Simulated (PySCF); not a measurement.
**C6H9FO: runs on many settings**

Which settings matter for C6H9FO (`C[C@@H](F)[C@@H]1C=CCO1`), and how do bad ones show?

Computed with PySCF 2.14.0, with density-fitted response routines of our own, on a single molecule, in the gas phase or a continuum. Atoms count from 0, in the outputs and in this text.

## 1. The starting structure

17 atoms, charge 0, multiplicity 1; geometry from: GFN2-xTB.

Bonds of the start (Å): C0–C1 1.52, C1–F2 1.38, C1–C3 1.54, C3–C4 1.50, C4–C5 1.32, C5–C6 1.50, C6–O7 1.42, O7–C3 1.42, C0–H8 1.09, C0–H9 1.09, C0–H10 1.09, C1–H11 1.10, C3–H12 1.10, C4–H13 1.07, C5–H14 1.07, C6–H15 1.10, C6–H16 1.10.

## 2. Spin-spin couplings: PBE0/pcSseg-1

The job: settings as JSON, then the geometry in Å.

```
{"job": {"kind": "j", "xc": "PBE0", "basis": "pcSseg-1", "scf": {"conv": 1e-06, "damp": 0.3}}, "charge": 0, "multiplicity": 1}
C     -2.158405     0.870510    -0.536227
C     -1.310828    -0.268550    -0.001524
F     -1.887299    -1.478466    -0.345421
C      0.121210    -0.238026    -0.578992
C      0.981274    -1.324807    -0.002672
C      1.959844    -0.785578     0.701164
C      1.865565     0.706695     0.634198
O      0.765474     0.976234    -0.224138
H     -2.269112     0.771757    -1.613473
H     -1.659493     1.808835    -0.313826
H     -3.144034     0.858253    -0.077678
H     -1.266623    -0.253009     1.095145
H      0.048395    -0.301788    -1.674525
H      0.753671    -2.361584    -0.157519
H      2.735825    -1.282948     1.251232
H      2.768635     1.163750     0.209368
H      1.688903     1.150752     1.624977
```

Method: PBE0/pcSseg-1 indirect spin-spin coupling, non-relativistic, gas phase.

The run is started by

```bash
OMP_NUM_THREADS=1 python probes_run.py task.json out
```

The driver reads the jobs from task.json and runs them one after another.

Output:

```text
damping 0.30 in the first 6 cycles
final grid: 138408 points
cycle   1  E = -408.4980959895  dE =  1.130e+00  |g| = 7.055e-01  |ddm| = 3.598e+00
cycle   2  E = -408.5494639522  dE = -5.137e-02  |g| = 4.917e-01  |ddm| = 7.981e-01
cycle   3  E = -408.5673258359  dE = -1.786e-02  |g| = 3.667e-01  |ddm| = 5.392e-01
cycle   4  E = -408.5761332868  dE = -8.807e-03  |g| = 2.814e-01  |ddm| = 3.992e-01
cycle   5  E = -408.5812497324  dE = -5.116e-03  |g| = 2.199e-01  |ddm| = 3.192e-01
cycle   6  E = -408.5695986694  dE =  1.165e-02  |g| = 3.411e-01  |ddm| = 3.645e-01
cycle   7  E = -408.5431215681  dE =  2.648e-02  |g| = 5.295e-01  |ddm| = 5.465e-01
cycle   8  E = -408.5891465989  dE = -4.603e-02  |g| = 1.402e-02  |ddm| = 3.162e-01
cycle   9  E = -408.5891658196  dE = -1.922e-05  |g| = 9.053e-03  |ddm| = 1.546e-02
cycle  10  E = -408.5891831793  dE = -1.736e-05  |g| = 1.226e-03  |ddm| = 7.479e-03
cycle  11  E = -408.5891834991  dE = -3.199e-07  |g| = 3.636e-04  |ddm| = 1.102e-03
converged SCF energy = -408.5891834991

Indirect spin-spin couplings (Hz)
  i      j    bonds     total        FC       PSO       DSO        SD
  0 C    1 C    1     51.280    52.163    -1.144     0.261         -
  0 C    2 F    2     20.768    21.444    -1.508    -0.040     0.871
  0 C    3 C    2      0.137     0.247    -0.164     0.054         -
  0 C    4 C    3      2.548     2.558     0.049    -0.059         -
  0 C    5 C    4      0.254     0.259     0.058    -0.063         -
  0 C    7 O    3     -0.678    -0.703     0.049    -0.025         -
  0 C    8 H    1    140.252   138.217     1.257     0.777         -
  0 C    9 H    1    139.433   137.467     1.197     0.770         -
  0 C   10 H    1    140.263   138.246     1.286     0.731         -
  0 C   11 H    2      0.032     0.190    -0.066    -0.092         -
  0 C   12 H    3      2.824     2.784    -0.072     0.112         -
  0 C   13 H    4     -0.262    -0.203     0.226    -0.285         -
  0 C   14 H    5      0.363     0.413     0.236    -0.285         -
  1 C    2 F    1   -186.120  -233.890    26.041     0.946    20.783
  1 C    3 C    1     57.568    57.945    -0.730     0.353         -
  1 C    4 C    2     -3.375    -3.256    -0.194     0.075         -
  1 C    5 C    3      4.198     4.191     0.024    -0.018         -
  1 C    6 C    3     -0.806    -0.799     0.013    -0.019         -
  1 C    7 O    2     -6.145    -6.579     0.477    -0.043         -
  1 C    8 H    2     -6.030    -5.920    -0.144     0.034         -
  1 C    9 H    2      0.148     0.102    -0.057     0.103         -
  1 C   10 H    2     -4.889    -4.723    -0.170     0.003         -
  1 C   11 H    1    166.911   166.013    -0.467     1.365         -
  1 C   12 H    2     -2.927    -2.934    -0.163     0.171         -
  1 C   13 H    3      0.964     1.017    -0.072     0.019         -
  1 C   14 H    4     -1.974    -1.922     0.202    -0.255         -
  1 C   15 H    4      5.378     5.414     0.288    -0.324         -
  1 C   16 H    4      3.507     3.498     0.000     0.008         -
  2 F    3 C    2     25.523    29.634    -4.153     0.190    -0.148
  2 F    4 C    3      0.621     1.199    -0.601     0.153    -0.130
  2 F    5 C    4      0.593     0.045     0.505    -0.197     0.240
  2 F    7 O    3     -1.078    -0.849     1.357     0.155    -1.740
  2 F    8 H    3      9.108     8.247     1.304    -0.020    -0.422
  2 F    9 H    3     45.337    47.078     0.469    -1.940    -0.270
  2 F   10 H    3      4.411     3.396     1.565    -0.217    -0.332
  2 F   11 H    2     47.563    43.259     8.440    -0.617    -3.518
  2 F   12 H    3     -0.337    -0.728     0.677     0.216    -0.501
  2 F   13 H    4      2.259     2.134    -0.714     0.877    -0.038
  2 F   15 H    5      1.297     1.390     1.084    -1.229     0.053
  2 F   16 H    5     -0.642    -0.449     0.686    -0.862    -0.017
  3 C    4 C    1     55.768    57.307    -1.854     0.315         -
  3 C    5 C    2      0.170     0.352    -0.217     0.036         -
  3 C    6 C    2      0.366     0.814    -0.458     0.010         -
  3 C    7 O    1     14.591    14.949    -0.188    -0.170         -
  3 C    8 H    3      2.818     2.828    -0.192     0.183         -
  3 C    9 H    3      0.262     0.280    -0.200     0.182         -
  3 C   10 H    3      6.817     6.899     0.256    -0.337         -
  3 C   11 H    2     -0.496    -0.485    -0.181     0.170         -
  3 C   12 H    1    164.051   162.832    -0.170     1.389         -
  3 C   13 H    2      6.359     6.508    -0.071    -0.078         -
  3 C   14 H    3      7.803     7.889     0.382    -0.468         -
  3 C   15 H    3      0.884     1.025     0.246    -0.388         -
  3 C   16 H    3     -1.201    -1.046     0.166    -0.322         -
  4 C    5 C    1    101.264   110.113    -9.082     0.232         -
  4 C    6 C    2     -0.204    -0.025    -0.191     0.013         -
  4 C    7 O    2      0.368     0.028     0.349    -0.009         -
  4 C    8 H    4     -0.210    -0.169     0.166    -0.207         -
  4 C    9 H    4     -0.306    -0.230     0.158    -0.234         -
  4 C   10 H    4      0.727     0.774     0.242    -0.288         -
  4 C   11 H    3      2.303     2.209    -0.134     0.228         -
  4 C   12 H    2     -5.175    -5.047    -0.154     0.025         -
  4 C   13 H    1    168.397   167.349     0.062     0.986         -
  4 C   14 H    2     -3.119    -1.546    -1.069    -0.503         -
  4 C   15 H    3      8.028     8.266     0.146    -0.384         -
  4 C   16 H    3      8.173     8.420     0.112    -0.359         -
  5 C    6 C    1     52.798    54.272    -1.728     0.255         -
  5 C    7 O    2      0.317    -0.073     0.394    -0.005         -
  5 C   10 H    5      0.355     0.417     0.204    -0.266         -
  5 C   11 H    4     -0.406    -0.382    -0.105     0.080         -
  5 C   12 H    3      6.829     7.061     0.134    -0.365         -
  5 C   13 H    2     -2.431    -0.920    -1.008    -0.503         -
  5 C   14 H    1    164.155   163.039     0.235     0.881         -
  5 C   15 H    2     -6.990    -6.842    -0.045    -0.104         -
  5 C   16 H    2     -6.733    -6.612    -0.036    -0.085         -
  6 C    7 O    1     12.494    13.335    -0.699    -0.143         -
  6 C   12 H    3      1.514     1.660     0.275    -0.421         -
  6 C   13 H    3      8.219     8.303     0.435    -0.520         -
  6 C   14 H    2      8.052     8.253     0.048    -0.249         -
  6 C   15 H    1    159.576   158.404     0.170     1.002         -
  6 C   16 H    1    157.537   156.332     0.188     1.016         -
  7 O    9 H    4     -0.819    -0.764     0.216    -0.271         -
  7 O   10 H    4     -0.281    -0.284    -0.120     0.123         -
  7 O   11 H    3      0.198     0.095     0.169    -0.067         -
  7 O   12 H    2     -8.660    -8.237    -0.423    -0.000         -
  7 O   13 H    3     -1.379    -1.411    -0.252     0.283         -
  7 O   14 H    3     -1.495    -1.517    -0.267     0.289         -
  7 O   15 H    2     -8.636    -8.162    -0.524     0.051         -
  7 O   16 H    2     -6.770    -6.323    -0.505     0.058         -
  8 H    9 H    2    -14.389   -14.331     2.276    -2.334         -
  8 H   10 H    2    -12.751   -12.674     2.357    -2.434         -
  8 H   11 H    3      9.465     9.896     2.250    -2.681         -
  8 H   14 H    6     -0.181     0.011     0.936    -1.127         -
  8 H   16 H    6     -0.190    -0.022     0.808    -0.976         -
  9 H   10 H    2    -13.690   -13.588     2.434    -2.537         -
  9 H   11 H    3      0.398     0.418     0.170    -0.190         -
  9 H   12 H    4     -0.225    -0.174     0.122    -0.174         -
  9 H   13 H    5     -0.194     0.020     1.072    -1.285         -
 10 H   11 H    3      3.265     3.284     0.018    -0.037         -
 10 H   12 H    4     -0.627    -0.429     1.256    -1.453         -
 10 H   13 H    5     -0.231    -0.049     0.943    -1.124         -
 11 H   12 H    3      7.143     7.508     2.163    -2.528         -
 11 H   13 H    4     -0.224    -0.178     0.245    -0.291         -
 11 H   15 H    5     -0.481    -0.285     1.047    -1.243         -
 12 H   13 H    3      1.742     1.752     0.418    -0.428         -
 12 H   14 H    4     -2.839    -2.506     1.522    -1.854         -
 12 H   15 H    4      3.067     3.301     0.902    -1.136         -
 12 H   16 H    4      6.163     6.516     1.892    -2.245         -
 13 H   14 H    3      5.453     5.857     0.693    -1.097         -
 13 H   15 H    4     -3.502    -3.156     1.558    -1.905         -
 13 H   16 H    4     -3.713    -3.367     1.534    -1.880         -
 14 H   15 H    3      2.039     2.149     0.714    -0.824         -
 14 H   16 H    3      1.983     2.098     0.758    -0.874         -
 15 H   16 H    2    -13.409   -13.317     1.972    -2.064         -
```

Run time: 27 s. Hardware: 1 thread of AMD EPYC 9R14, shared host; peak memory 0.84 GiB.

This basis has no tight s functions, so the Fermi-contact terms are rough.

Beyond four bonds or across contacts, the largest of 1 Hz or more: F2–H15 1.3 Hz.

A choice of the couplings up to four bonds, sorted by the number of bonds, with means over like pairs; isotopes 13C, 19F, 1H, 17O:

```
   pair  bonds  J (Hz)  Fermi contact (Hz)  dihedral (°)
  C1–F2      1  -186.1              -233.9             –
 C4–H13      1   168.4               167.3             –
 C1–H11      1   166.9               166.0             –
 C5–H14      1   164.2               163.0             –
 C3–H12      1   164.1               162.8             –
 C6–H15      1   159.6               158.4             –
 C6–H16      1   157.5               156.3             –
  C0–H8      1   140.0               138.0             –
  C4–C5      1   101.3               110.1             –
 F2–H11      2    47.6                43.3             –
  F2–C3      2    25.5                29.6             –
  C0–F2      2    20.8                21.4             –
  H8–H9      2   -13.6               -13.5             –
H15–H16      2   -13.4               -13.3             –
 O7–H12      2    -8.7                -8.2             –
 O7–H15      2    -8.6                -8.2             –
 C6–H14      2     8.1                 8.3             –
 C5–H15      2    -7.0                -6.8             –
  F2–H8      3    19.6                19.6             –
 C6–H13      3     8.2                 8.3          -179
 C4–H16      3     8.2                 8.4           117
 C4–H15      3     8.0                 8.3          -121
 C3–H14      3     7.8                 7.9           179
H11–H12      3     7.1                 7.5           177
 C5–H12      3     6.8                 7.1           123
H13–H14      3     5.5                 5.9             1
 H8–H11      3     4.4                 4.5             –
H12–H16      4     6.2                 6.5             –
 C1–H15      4     5.4                 5.4             –
H13–H16      4    -3.7                -3.4             –
 C1–H16      4     3.5                 3.5             –
H13–H15      4    -3.5                -3.2             –
H12–H15      4     3.1                 3.3             –
H12–H14      4    -2.8                -2.5             –
 F2–H13      4     2.3                 2.1             –
 C1–H14      4    -2.0                -1.9             –
```

Means hide unlike values in this fixed geometry: F2–H8 from 4.4 to 45.3 Hz; H8–H11 from 0.4 to 9.5 Hz. They hold only if the pairs exchange fast.

The spin-dipole term was solved for some atoms only; pairs without it lack that part.

The response was solved for the nuclei of C, F, H alone, so couplings that need other nuclei can be missing.

Quadrupole couplings from the field gradients of the same density:

```
atom  isotope  eQq/h (MHz)     η
  O7      17O        -12.4  0.99
```

[end of part 1 of 3]
